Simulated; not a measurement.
# Cs4C: a trial structure relaxed, part 2 of 2

Aim: relax a trial structure of Cs4C and see where it ends.

DFT PBE, scalar-relativistic, plane waves, PAW.

## Step 4: Relaxation on the finer mesh

The end of the coarse run is made exact in the group found at a tolerance of 0.06 Å and reduced to its primitive cell.

File input.yaml:

```yaml
crystal:
  lattice:
    - [6.7832071404, 0.0, 0.0]
    - [0.0, 6.7832071404, 0.0]
    - [0.0, 0.0, 6.7832071404]
  atoms:
    - { symbol: Cs, position: [0.5, 0.0, 0.0] }
    - { symbol: Cs, position: [0.0, 0.5, 0.0] }
    - { symbol: Cs, position: [0.0, 0.0, 0.5] }
    - { symbol: Cs, position: [0.5, 0.5, 0.5] }
    - { symbol: C, position: [0.0, 0.0, 0.0] }
basis:
  ecutwfc: 420
kpoints:
  mp_grid: { grid: [6, 6, 6] }
hamiltonian:
  xc: pbe
scf:
  occupations: { method: gaussian, width: 0.1 }
output:
  forces: true
  stress: true
  eigenvalues: true
  write_density: true
  write_potential: true
  elf: true
  volumetric_format: npy
relax:
  adjacent_minimum: "off"
  f_tol: 0.01
  max_steps: 80
  cell: { stress_tol: 0.05 }
```

Command:

```sh
$ dft run input.yaml --threads 1 --pin off --max-ram 2048MiB --backend cpu --events-out ev --progress --plain --runs-dir out
```

The program printed:

```text
Warning: RAYON_NUM_THREADS=1 ignored (pool sized by the plan → 1); use --threads N
Engine: dft, aarch64-unknown-linux-gnu
Pseudopotentials: kind: paw
Pseudopotential: Cs, paw, valence charge 9, recommended cutoff 420 eV (normal), Cs.paw
Pseudopotential: C, paw, valence charge 4, recommended cutoff 420 eV (normal), C.paw
Functional definition: PBE
  parameter kappa = 0.804
  parameter beta = 0.06672455060314922
  exchange = pbe_x(kappa = kappa, mu = beta*pi^2/3)
  correlation = pbe_c(beta = beta)
Crystal: 5 atoms, lattice volume = 312.108 Å³
Basis set: ecut = 420 eV, 6043 PW (Γ), exchange–correlation on 96×96×96 points (8 copies of the dense FFT grid, shifted against one another)
Bands: 25, of which v1, the nominal top of the filled ones, is band 20 counted from 1 (19 counted from 0)
Symmetry: 48 space group operations
Space group: Pm-3m (ITA 221), of the structure as read, at distance tolerance 6.8e-5 Å
k-points: 20 of 216
Non-local potential: Cs, projectors of the file, l = 0: 3, l = 1: 2, l = 2: 2, l = 3: 2
Non-local potential: C, projectors of the file, l = 0: 2, l = 1: 2, l = 2: 1
PAW form: soft (Blöchl's): semilocal exchange-correlation on the pseudo side does not see the compensation charge
PAW one-centre angular grid: Cs, 194 points (default); XC on 64 Gauss nodes
PAW one-centre angular grid: C, 110 points (default); XC on 64 Gauss nodes
Initial density: superposition of atomic densities (neutral atoms: chi_scale 0, normalization atom), corrected by the library's trained network
Initial wavefunctions: pseudopotential atomic-orbital guess
Functional: x = pbe(κ = 0.804, μ = 0.2195149727645171), c = pbe(β = 0.06672455060314922)
SCF iter   1: F=—  HF=-22928.885162 eV  |F-HF|=—  |Δ(HF+E_count)|=         —  Δρ=5.39e-3  dr2=3.28e-1  ethr=1.77e-3  ⟨swp⟩=8.2  Hψ=2528  notcnv=0
preconditioner: auto → Kerker (q_TF=auto, 1.937 Å⁻¹)  [metal: Δε(μ)=0.035 eV  Ē_g=8.906 eV  σ=0.100 eV  W_gap=0.19  n_scr=32 (ndim 8)  ℏωp=11.9 eV  f_vac=0.000  D(μ)=11.83/eV (n_scr^D=80)]
SCF iter   2: F=—  HF=-22928.869786 eV  |F-HF|=—  |Δ(HF+E_count)|=   1.54e-2  Δρ=1.96e-3  dr2=3.30e-2  ethr=8.21e-4  ⟨swp⟩=1.1  Hψ=662  notcnv=0
SCF iter   3: F=—  HF=-22928.871400 eV  |F-HF|=—  |Δ(HF+E_count)|=   1.61e-3  Δρ=4.35e-4  dr2=1.11e-3  ethr=8.25e-5  ⟨swp⟩=1.9  Hψ=537  notcnv=0
SCF iter   4: F=—  HF=-22928.872664 eV  |F-HF|=—  |Δ(HF+E_count)|=   1.26e-3  Δρ=4.13e-4  dr2=2.12e-3  ethr=2.78e-6  ⟨swp⟩=2.0  Hψ=904  notcnv=0
SCF iter   5: F=—  HF=-22928.872629 eV  |F-HF|=—  |Δ(HF+E_count)|=   3.55e-5  Δρ=7.86e-5  dr2=4.45e-5  ethr=2.78e-6  ⟨swp⟩=1.8  Hψ=538  notcnv=0
SCF iter   6: F=—  HF=-22928.872626 eV  |F-HF|=—  |Δ(HF+E_count)|=   3.00e-6  Δρ=4.15e-5  dr2=1.34e-5  ethr=1.11e-7  ⟨swp⟩=1.6  Hψ=576  notcnv=0
SCF iter   7: F=—  HF=-22928.872625 eV  |F-HF|=—  |Δ(HF+E_count)|=   5.54e-7  Δρ=1.46e-5  dr2=1.80e-6  ethr=3.36e-8  ⟨swp⟩=1.1  Hψ=502  notcnv=0
SCF iter   8: F=—  HF=-22928.872625 eV  |F-HF|=—  |Δ(HF+E_count)|=   1.18e-7  Δρ=3.55e-6  dr2=1.21e-7  ethr=4.49e-9  ⟨swp⟩=1.9  Hψ=604  notcnv=0
SCF iter   9: F=-22928.872625 eV  HF=-22928.872625 eV  |F-HF|=8.71e-9  |Δ(HF+E_count)|=   1.29e-9  Δρ=1.07e-6  dr2=1.03e-8  ethr=2.50e-10  ⟨swp⟩=11.1  Hψ=3484  notcnv=0
SCF 1 converged in 9 iterations: F = -22928.872625 eV  dr2 = 1.03e-8
relax step   1: F+E_penalty+E_count = -22928.87262496 eV  Δ(F+E_penalty+E_count) = +0.000e0 eV  max|allowed force component| = 5.160e-30 eV/Å  Δτ_max = 0.0000 Å  P = +0.184 GPa  Ω = 312.108 Å³  (9 SCF iters, dr2 threshold 1.00e-7 eV, accepted)
Crystal: 5 atoms, lattice volume = 314.736 Å³
Basis set: ecut = 420 eV, 6187 PW (Γ), exchange–correlation on 96×96×96 points (8 copies of the dense FFT grid, shifted against one another)
Initial density: handed on by an earlier stage of this run
Initial wavefunctions: those handed on with the density
iter 1 solved again at ethr=1.42e-5 eV; its pass at ethr=3.10e-3 eV (dr2=5.68e-3 eV) is discarded
SCF iter   1: F=—  HF=-22928.875324 eV  |F-HF|=—  |Δ(HF+E_count)|=         —  Δρ=6.59e-4  dr2=5.69e-3  ethr=1.42e-5  ⟨swp⟩=3.0  Hψ=2607  notcnv=0
preconditioner: auto → Kerker (q_TF=auto, 1.935 Å⁻¹)  [metal: Δε(μ)=0.008 eV  Ē_g=8.979 eV  σ=0.100 eV  W_gap=0.04  n_scr=32 (ndim 8)  ℏωp=11.8 eV  f_vac=0.000  D(μ)=12.10/eV (n_scr^D=92)]
SCF iter   2: F=—  HF=-22928.875065 eV  |F-HF|=—  |Δ(HF+E_count)|=   2.58e-4  Δρ=1.19e-4  dr2=1.85e-4  ethr=1.42e-5  ⟨swp⟩=1.0  Hψ=500  notcnv=0
SCF iter   3: F=—  HF=-22928.875059 eV  |F-HF|=—  |Δ(HF+E_count)|=   6.31e-6  Δρ=2.99e-5  dr2=6.50e-6  ethr=4.63e-7  ⟨swp⟩=1.0  Hψ=500  notcnv=0
SCF iter   4: F=—  HF=-22928.875050 eV  |F-HF|=—  |Δ(HF+E_count)|=   9.26e-6  Δρ=3.50e-5  dr2=1.07e-5  ethr=1.63e-8  ⟨swp⟩=2.0  Hψ=923  notcnv=0
SCF iter   5: F=—  HF=-22928.875049 eV  |F-HF|=—  |Δ(HF+E_count)|=   4.16e-7  Δρ=1.13e-5  dr2=8.34e-7  ethr=1.63e-8  ⟨swp⟩=1.1  Hψ=502  notcnv=0
SCF iter   6: F=-22928.875049 eV  HF=-22928.875049 eV  |F-HF|=2.06e-8  |Δ(HF+E_count)|=   5.13e-8  Δρ=1.80e-6  dr2=3.49e-8  ethr=2.11e-10  ⟨swp⟩=9.2  Hψ=3724  notcnv=0
SCF 2 converged in 6 iterations: F = -22928.875049 eV  dr2 = 3.49e-8
relax step   2: F+E_penalty+E_count = -22928.87504923 eV  Δ(F+E_penalty+E_count) = -2.424e-3 eV  max|allowed force component| = 9.532e-30 eV/Å  Δτ_max = 0.0000 Å  P = +0.141 GPa  Ω = 314.736 Å³  energy of the carried Pulay correction = -2.370e-4 eV  (6 SCF iters, dr2 threshold 8.43e-8 eV, accepted)
Crystal: 5 atoms, lattice volume = 323.809 Å³
Basis set: ecut = 420 eV, 6355 PW (Γ), exchange–correlation on 96×96×96 points (8 copies of the dense FFT grid, shifted against one another)
iter 1 solved again at ethr=1.59e-4 eV; its pass at ethr=3.10e-3 eV (dr2=6.37e-2 eV) is discarded
SCF iter   1: F=—  HF=-22928.881505 eV  |F-HF|=—  |Δ(HF+E_count)|=         —  Δρ=2.19e-3  dr2=6.50e-2  ethr=1.59e-4  ⟨swp⟩=1.1  Hψ=2612  notcnv=0
preconditioner: auto → Kerker (q_TF=auto, 1.925 Å⁻¹)  [metal: Δε(μ)=0.006 eV  Ē_g=8.928 eV  σ=0.100 eV  W_gap=0.03  n_scr=32 (ndim 8)  ℏωp=11.7 eV  f_vac=0.000  D(μ)=12.39/eV (n_scr^D=92)]
SCF iter   2: F=—  HF=-22928.878481 eV  |F-HF|=—  |Δ(HF+E_count)|=   3.02e-3  Δρ=4.12e-4  dr2=2.28e-3  ethr=1.59e-4  ⟨swp⟩=1.0  Hψ=500  notcnv=0
SCF iter   3: F=—  HF=-22928.878294 eV  |F-HF|=—  |Δ(HF+E_count)|=   1.87e-4  Δρ=9.65e-5  dr2=6.35e-5  ethr=5.70e-6  ⟨swp⟩=2.0  Hψ=595  notcnv=0
SCF iter   4: F=—  HF=-22928.878353 eV  |F-HF|=—  |Δ(HF+E_count)|=   5.85e-5  Δρ=6.99e-5  dr2=2.29e-5  ethr=1.59e-7  ⟨swp⟩=2.0  Hψ=909  notcnv=0
SCF iter   5: F=—  HF=-22928.878314 eV  |F-HF|=—  |Δ(HF+E_count)|=   3.86e-5  Δρ=4.11e-5  dr2=6.89e-6  ethr=5.73e-8  ⟨swp⟩=1.2  Hψ=504  notcnv=0
SCF iter   6: F=—  HF=-22928.878314 eV  |F-HF|=—  |Δ(HF+E_count)|=   1.06e-7  Δρ=9.21e-6  dr2=2.14e-7  ethr=1.72e-8  ⟨swp⟩=2.0  Hψ=914  notcnv=0
SCF iter   7: F=—  HF=-22928.878314 eV  |F-HF|=—  |Δ(HF+E_count)|=   1.05e-7  Δρ=5.98e-6  dr2=1.76e-7  ethr=1.25e-10  ⟨swp⟩=12.4  Hψ=3823  notcnv=0
SCF iter   8: F=-22928.878314 eV  HF=-22928.878314 eV  |F-HF|=8.77e-9  |Δ(HF+E_count)|=   9.42e-9  Δρ=1.33e-6  dr2=1.17e-8  ethr=1.25e-10  ⟨swp⟩=7.0  Hψ=3225  notcnv=0
SCF 3 converged in 8 iterations: F = -22928.878314 eV  dr2 = 1.17e-8
relax step   3: F+E_penalty+E_count = -22928.87831430 eV  Δ(F+E_penalty+E_count) = -3.265e-3 eV  max|allowed force component| = 2.853e-30 eV/Å  Δτ_max = 0.0000 Å  P = +0.005 GPa  Ω = 323.809 Å³  energy of the carried Pulay correction = -1.040e-3 eV  (8 SCF iters, dr2 threshold 4.99e-8 eV, accepted)
Initial wavefunctions: pseudopotential atomic-orbital guess (no wavefunctions were taken with the density)
iter 1 solved again at ethr=1.03e-5 eV; its pass at ethr=3.10e-3 eV (dr2=4.14e-3 eV) is discarded
SCF iter   1: F=—  HF=-22928.879549 eV  |F-HF|=—  |Δ(HF+E_count)|=         —  Δρ=4.03e-5  dr2=5.63e-6  ethr=1.03e-5  ⟨swp⟩=2.9  Hψ=3643  notcnv=0
eigensolver tolerance schedule: the retry pair's looser diagonalisation over-reported the residual by 734.55 of it (diagonalisation noise at an unbounded share of the residual, at the tolerance the schedule requests for it); recorded, not acted on — ethr = c·dr2/N_el stays at c = 1.0e-1
preconditioner: auto → Kerker (q_TF=auto, 1.925 Å⁻¹)  [metal: Δε(μ)=0.004 eV  Ē_g=8.983 eV  σ=0.100 eV  W_gap=0.02  n_scr=32 (ndim 8)  ℏωp=11.7 eV  f_vac=0.000  D(μ)=12.47/eV (n_scr^D=92)]
SCF iter   2: F=—  HF=-22928.879591 eV  |F-HF|=—  |Δ(HF+E_count)|=   4.11e-5  Δρ=1.81e-5  dr2=2.75e-7  ethr=1.41e-8  ⟨swp⟩=2.7  Hψ=940  notcnv=0
SCF iter   3: F=—  HF=-22928.879558 eV  |F-HF|=—  |Δ(HF+E_count)|=   3.24e-5  Δρ=5.37e-6  dr2=2.51e-8  ethr=6.86e-10  ⟨swp⟩=2.0  Hψ=752  notcnv=0
SCF iter   4: F=—  HF=-22928.879558 eV  |F-HF|=—  |Δ(HF+E_count)|=   1.45e-7  Δρ=4.81e-7  dr2=2.00e-9  ethr=6.28e-11  ⟨swp⟩=2.0  Hψ=755  notcnv=0
SCF iter   5: F=—  HF=-22928.879558 eV  |F-HF|=—  |Δ(HF+E_count)|=  5.78e-10  Δρ=1.55e-7  dr2=4.21e-10  ethr=4.99e-12  ⟨swp⟩=2.1  Hψ=738  notcnv=0
SCF iter   6: F=-22928.879558 eV  HF=-22928.879558 eV  |F-HF|=3.27e-11  |Δ(HF+E_count)|=  1.06e-10  Δρ=7.67e-8  dr2=4.83e-11  ethr=1.00e-12  ⟨swp⟩=6.3  Hψ=3186  notcnv=0
SCF 4 converged in 6 iterations: F = -22928.879558 eV  dr2 = 4.83e-11
relax step   4: F+E_penalty+E_count = -22928.87955831 eV  Δ(F+E_penalty+E_count) = -1.244e-3 eV  max|allowed force component| = 1.658e-30 eV/Å  Δτ_max = 0.0000 Å  P = +0.011 GPa  Ω = 323.809 Å³  stress off target by 1.06e-2 GPa  SCF on the basis re-selected at this cell (its energy is not comparable with the rows above)  (6 SCF iters)
basis re-selected at this cell: Δ(F+E_penalty+E_count) = -1.244e-3 eV, ΔP = +0.005 GPa vs the last step (what re-selecting the basis moved, of the pressure what is left beyond the Pulay correction that the steps carried, after the strain that the cell walked since its last selection, with what the two solves' SCF thresholds leave and, on support functions, any second-order correction that the steps lacked; it is no measure of the basis error at this ecutwfc). This SCF's stress stands 1.06e-2 GPa from its target on what of the cell is left free (relax.cell.stress_tol is 5.00e-2 GPa) and its largest allowed force component is 1.66e-30 eV/Å (relax.f_tol is 1.00e-2 eV/Å): within both
SCF converged after 6 iterations
Free energy (F): -22928.879558 eV
Harris-Foulkes:  -22928.879558 eV  (|F-HF|=3.27e-11)
Internal energy: -22928.817228 eV  (E = F + TS)
E sigma→0 (E₀):  -22928.848393 eV
Entropy (-TS):   -0.062330 eV (-12.466 meV/atom)
Fermi energy:    3.889766 eV
--- Per-component energies (eV) ---
  E_band       = -291.232352
  E_kinetic    = 643.186695
  E_local      = -1421.580985  (includes V_loc(G=0)·N_el)
  E_nonlocal   = 149.153591
  E_hartree    = 491.199946
  E_xc         = -738.685261
  E_vxc        = -556.501071  (∫ρ·V_xc dr)
  E_paw        = -20364.721209  (= ΣΔE_a)
  E_vpaw       = -87.890402  (= ΣTr[D̂ρ^β])
  E_aug_tail   = -0.000003  (compensation charges beyond the density's cutoff)
  E_ewald      = -1687.370002
  E_smearing   = -0.062330  (= −TS)
  E_closure    = -0.000000  (closes the sum)
  Σ components = -22928.879558   (vs F -22928.879558, Δ=0.00e0)
--- Forces (eV/Å), atoms counted from 1 ---
  atom   1  Cs    -0.00000000     0.00000000     0.00000000
  atom   2  Cs    -0.00000000    -0.00000000     0.00000000
  atom   3  Cs    -0.00000000     0.00000000     0.00000000
  atom   4  Cs     0.00000000    -0.00000000     0.00000000
  atom   5  C      0.00000000     0.00000000     0.00000000
  max |Σ_I F_I| component: 2.23e-30 eV/Å
--- Stress (GPa, compression-positive) ---
        0.010642       0.000000       0.000000
        0.000000       0.010642      -0.000000
        0.000000      -0.000000       0.010642
  P = ⅓ Tr σ = 0.0106 GPa (0.106 kbar)
--- Band table (eV; the first three rows and the last of 20) ---
  k-point 0: bands = ["-20.1977", "-19.1014", "-19.0702", "-19.0702", "-7.0442", "-7.0442", "-7.0442", "-6.0959", "-6.0959", "-6.0959", "-6.0106", "-6.0106", "-6.0106", "-5.6962", "-5.6962", "-5.6962", "-4.0893", "2.4107", "4.0021", "4.0021", "4.1642", "4.1642", "4.1642", "5.0458", "5.0458"]
  k-point 1: bands = ["-20.1976", "-19.0996", "-19.0720", "-19.0702", "-7.0418", "-7.0418", "-7.0415", "-6.0946", "-6.0902", "-6.0902", "-6.0142", "-6.0142", "-6.0127", "-5.7433", "-5.7026", "-5.7026", "-4.0226", "2.5328", "3.9049", "4.1182", "4.1269", "4.1269", "4.1451", "5.1132", "5.1583"]
  k-point 2: bands = ["-20.1975", "-19.0949", "-19.0767", "-19.0701", "-7.0370", "-7.0370", "-7.0360", "-6.0859", "-6.0779", "-6.0779", "-6.0220", "-6.0220", "-6.0170", "-5.8363", "-5.7157", "-5.7157", "-3.8944", "2.8308", "3.6794", "4.0652", "4.0652", "4.0976", "4.4043", "5.2985", "5.4403"]
  k-point 19: bands = ["-20.1972", "-19.0804", "-19.0804", "-19.0804", "-7.0607", "-7.0607", "-7.0607", "-6.2861", "-6.1303", "-6.1303", "-6.1303", "-5.9151", "-5.9151", "-5.9151", "-5.6114", "-5.6114", "-3.4681", "3.1145", "3.1145", "3.1145", "3.8919", "4.8985", "4.8985", "4.8985", "5.3831"]
--- Relaxed structure (3 steps of the walk, 3 accepted, 1 SCFs on fresh bases) ---
  F+E_penalty+E_count = -22928.87955831 eV   max|allowed force component| = 1.658e-30 eV/Å   (the final SCF, on the basis selected at the relaxed cell)
  cell:  # Å, volume = 323.8085 Å³
    - [6.866932061966739, 2.5478448222622805e-34, -3.2098832406453924e-35]
    - [2.5478448222622805e-34, 6.866932061966739, -1.2839532962581572e-34]
    - [2.2469182684517753e-34, -1.2839532962581572e-34, 6.866932061966738]
  atoms:
    - { symbol: Cs, position: [0.5, -3.327259674869776e-38, -3.6969551863137197e-38] }
    - { symbol: Cs, position: [-5.711795765350967e-37, 0.5, 3.4430554995407664e-47] }
    - { symbol: Cs, position: [-1.6451450590286032e-37, 3.696955260769628e-39, 0.5] }
    - { symbol: Cs, position: [0.5, 0.5, 0.5] }
    - { symbol: C, position: [-9.981778967755744e-38, -5.175737270608903e-38, -3.4430578223557526e-47] }
```

It took 38 s on 1 thread of Arm Neoverse V2, shared host; peak memory 0.53 GiB.

The steps of the relaxation:

| step | E - E(step 1) (eV/cell) | largest force component (eV/Å) | pressure (GPa) | volume (Å³) |
| --- | --- | --- | --- | --- |
| 1 | 0.0000 | 0.0000 | 0.18 | 312.11 |
| 2 | -0.0024 | 0.0000 | 0.14 | 314.74 |
| 3 | -0.0057 | 0.0000 | 0.01 | 323.81 |
| 4 | -0.0069 | 0.0000 | 0.01 | 323.81 |

Step 1 is the start. Step 4 repeats the geometry before it on a plane-wave basis chosen anew for that cell, so its energy need not be comparable with the rows above.

|  | before | after | change |
| --- | --- | --- | --- |
| a (Å) | 6.783 | 6.867 | +1.2 % |
| b (Å) | 6.783 | 6.867 | +1.2 % |
| c (Å) | 6.783 | 6.867 | +1.2 % |
| volume (Å³/atom) | 62.42 | 64.76 | +3.7 % |
| shortest distance (Å) | 3.392 | 3.433 | +1.2 % |
| space group (0.01 Å) | Pm-3m | Pm-3m | same |

Forces and stress were held to the start's 48 operations: a distortion of lower symmetry was not tested.

Density in a lattice plane of the grid's cell (edges 6.87 and 6.87 Å, at 0.000 of the third edge), which holds Cs and C.

Ten even steps from '0' (-0.01 e/Å³) to '9' (1.49 e/Å³):
```
985210012575357521001258
542100001367776310000124
111000000124442100000011
000000000001110000000000
000000000000000000000000
110000000000000000000001
432100000000000000000123
776310000000000000001367
357520000000000000002575
027631000000000000013672
357520000000000000002575
776310000000000000001367
432100000000000000000123
110000000000000000000001
000000000000000000000000
000000000001110000000000
111000000124442100000011
542100001367776310000124
985210012575357521001258
997310013662026631001379
```
Columns run along the first of these edges and rows up along the second, over one cell in 24 and 20 even steps from the bottom left corner. Atoms in the plane (fractional): Cs at (0.50, 1.00), Cs at (1.00, 0.50), C at (1.00, 1.00).

ELF in the same plane.

Values, 12 rows by 12 columns:
```
0.79 0.84 0.56 0.08 0.68 0.87 0.65 0.87 0.68 0.08 0.56 0.84
0.64 0.56 0.34 0.07 0.27 0.76 0.85 0.76 0.27 0.07 0.34 0.56
0.09 0.08 0.07 0.05 0.04 0.13 0.22 0.13 0.04 0.05 0.07 0.08
0.79 0.68 0.27 0.04 0.05 0.06 0.05 0.06 0.05 0.04 0.27 0.68
0.61 0.87 0.76 0.13 0.06 0.21 0.27 0.21 0.06 0.13 0.76 0.87
0.02 0.65 0.85 0.22 0.05 0.27 0.40 0.27 0.05 0.22 0.85 0.65
0.61 0.87 0.76 0.13 0.06 0.21 0.27 0.21 0.06 0.13 0.76 0.87
0.79 0.68 0.27 0.04 0.05 0.06 0.05 0.06 0.05 0.04 0.27 0.68
0.09 0.08 0.07 0.05 0.04 0.13 0.22 0.13 0.04 0.05 0.07 0.08
0.64 0.56 0.34 0.07 0.27 0.76 0.85 0.76 0.27 0.07 0.34 0.56
0.79 0.84 0.56 0.08 0.68 0.87 0.65 0.87 0.68 0.08 0.56 0.84
0.05 0.79 0.64 0.09 0.79 0.61 0.02 0.61 0.79 0.09 0.64 0.79
```
Columns run along the first of these edges and rows up along the second, over one cell in 12 and 12 even steps from the bottom left corner. Atoms in the plane (fractional): Cs at (0.50, 1.00), Cs at (1.00, 0.50), C at (1.00, 1.00).

Both are smooth fields of the valence electrons: close to the nuclei they are not physical.

Outside the cores ELF peaks at 0.84 in the shell around C, 0.7 Å from C.

## Step 5: Changing settings: ecutwfc 58.8 Ry

File input.yaml:

```yaml
crystal:
  lattice:
    - [6.866932062, 0.0, 0.0]
    - [0.0, 6.866932062, 0.0]
    - [0.0, 0.0, 6.866932062]
  atoms:
    - { symbol: Cs, position: [0.5, 0.0, 0.0] }
    - { symbol: Cs, position: [0.0, 0.5, 0.0] }
    - { symbol: Cs, position: [0.0, 0.0, 0.5] }
    - { symbol: Cs, position: [0.5, 0.5, 0.5] }
    - { symbol: C, position: [0.0, 0.0, 0.0] }
basis:
  ecutwfc: "58.8 Ry"
kpoints:
  mp_grid: { grid: [6, 6, 6] }
hamiltonian:
  xc: pbe
scf:
  occupations: { method: gaussian, width: 0.1 }
output:
  forces: true
  eigenvalues: true
  stress: true
```

Command:

```sh
$ dft run input.yaml --threads 1 --pin off --max-ram 2048MiB --backend cpu --events-out ev --progress --plain --runs-dir out
```

The program printed (excerpt; [...] marks lines left out):

```text
Warning: RAYON_NUM_THREADS=1 ignored (pool sized by the plan → 1); use --threads N
[...]
[... 4 set-up lines as earlier in the session ...]
[...]
Crystal: 5 atoms, lattice volume = 323.809 Å³
Basis set: ecut = 800.0147556320471 eV, 16663 PW (Γ), exchange–correlation on 128×128×128 points (8 copies of the dense FFT grid, shifted against one another)
Bands: 25, of which v1, the nominal top of the filled ones, is band 20 counted from 1 (19 counted from 0)
[... 1 set-up line as earlier in the session ...]
Space group: Pm-3m (ITA 221), of the structure as read, at distance tolerance 6.9e-5 Å
k-points: 20 of 216
[...]
SCF iter   1: F=—  HF=-22928.882172 eV  |F-HF|=—  |Δ(HF+E_count)|=         —  Δρ=2.96e-3  dr2=9.27e-2  ethr=1.77e-3  ⟨swp⟩=8.1  Hψ=2546  notcnv=0
[...]
SCF iter   9: F=-22928.882897 eV  HF=-22928.882897 eV  |F-HF|=4.82e-9  |Δ(HF+E_count)|=   1.19e-8  Δρ=7.87e-7  dr2=8.08e-9  ethr=2.50e-10  ⟨swp⟩=6.5  Hψ=2186  notcnv=0
[...]
SCF converged after 9 iterations
Free energy (F): -22928.882897 eV
[...]
E sigma→0 (E₀):  -22928.851729 eV
Entropy (-TS):   -0.062336 eV (-12.467 meV/atom)
Fermi energy:    3.889788 eV
[...]
--- Forces (eV/Å), atoms counted from 1 ---
  atom   1  Cs    -0.00000000    -0.00000000     0.00000000
  atom   2  Cs     0.00000000     0.00000000     0.00000000
  atom   3  Cs     0.00000000     0.00000000     0.00000000
  atom   4  Cs     0.00000000    -0.00000000    -0.00000000
  atom   5  C     -0.00000000     0.00000000    -0.00000000
[...]
--- Stress (GPa, compression-positive) ---
        0.011236       0.000000       0.000000
        0.000000       0.011236       0.000000
       -0.000000       0.000000       0.011236
  P = ⅓ Tr σ = 0.0112 GPa (0.112 kbar)
--- Band table (eV; the first three rows and the last of 20) ---
[... band rows left out ...]
[...]
```

It took 19 s on 1 thread of Arm Neoverse V2, shared host; peak memory 0.87 GiB.

```tsv
run	ending	energy change	pressure (GPa)	gap (eV)	force (eV/Å)	cycles	time
step 4	converged	0	0.0	0.00	0.00	-	38 s
variant	converged	-0.7 meV/atom	0.0	0.00	0.00	9	19 s
```

Changing the cutoff moves the energy by -0.7 meV/atom. More plane waves (800.015 against 420 eV) lower the energy, so the reference carries about that much basis error.

## Step 6: Results

This closing draws on all 2 parts. Changes of volume or cell count from the first structure of part 1.

| quantity | value |
| --- | --- |
| symmetry at the end (tolerance 0.05 Å) | space group Pm-3m (No. 221) |
| conventional cell | a = 6.867 Å, b = 6.867 Å, c = 6.867 Å, α = 90.00°, β = 90.00°, γ = 90.00° |
| volume | 64.76 Å³/atom |
| energy over the elements | +1.03 eV/atom |
| gap on the mesh | none (metal) |

The space group Pm-3m (No. 221) is kept, and the volume per atom grows by 18.4 % from the first guess. With a positive formation energy it can't be a ground state. No finished test with a distortion of lower symmetry is shown, so the end may be a saddle point.
